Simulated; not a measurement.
# C₂H₇B₂N, SMILES BN(B)C=C: energies of removing a hydrogen

Computed with the program's Python interface.

`c2h7b2n.xyz`
```text
12

B    -0.97590    0.89800    0.83200
N     0.11480   -0.00580    0.42930
B     0.95110   -0.56640    1.54130
C     0.54070   -0.31110   -0.93540
C    -0.38070   -0.20240   -1.97120
H    -1.63320    1.55360    0.00060
H    -1.22540    1.17460    1.96170
H     0.79120   -0.29190    2.67910
H     1.89670   -1.26570    1.35160
H     1.45180   -0.72610   -1.12120
H    -0.07500   -0.46810   -2.93040
H    -1.37910    0.15620   -1.80350
```

Run as a notebook:

```python
import dft as az
```

```python
def total_energy(molecule, charge=0, unpaired=0):
    calc = (
        molecule.calculation()
        .basis(gaussian="def2-SVPD")
        .functional("R2SCAN0")
    )
    if charge:
        calc = calc.charge(charge)
    if unpaired:
        calc = calc.spin("collinear", total=unpaired)
    return calc.run(threads=1, pin="off").report["free_energy_ev"]

def without(molecule, index):
    rest = az.Crystal.molecule()
    for i, site in enumerate(molecule.cartesian_sites):
        if i != index:
            rest = rest.atom(site.symbol, site.position_ang)
    return rest
```

```python
system = az.Crystal.molecule_from_extxyz("c2h7b2n.xyz")
```

```python
whole = total_energy(system, 0)
hydrogen = total_energy(az.Crystal.molecule().atom("H", (0, 0, 0)), 0, 1)
print(f"E(molecule) = {whole:.5f} eV, E(H) = {hydrogen:.5f} eV")
for index in [8, 9, 11]:
    radical = total_energy(without(system, index), 0, 1)
    print(f"H{index}: homolysis {(radical + hydrogen - whole):.3f} eV")
```

    E(molecule) = -5023.00386 eV, E(H) = -13.58464 eV
    H8: homolysis 4.581 eV
    H9: homolysis 4.995 eV
    H11: homolysis 5.159 eV

Caveats:
- Total energies depend on the basis set; only differences at equal settings carry meaning.
- The geometry is a force-field or estimated start, not a minimum of this method, and the basis set is short of its limit. All parts are taken at fixed geometry, without zero-point energy.
- The expectation value of S² is noticeably off S(S+1) in at least one run, so that state is spin-contaminated.
- Wall time of the script: 74 s on 1 thread of Arm Neoverse V2, on a shared host, peak memory 0.62 GiB.
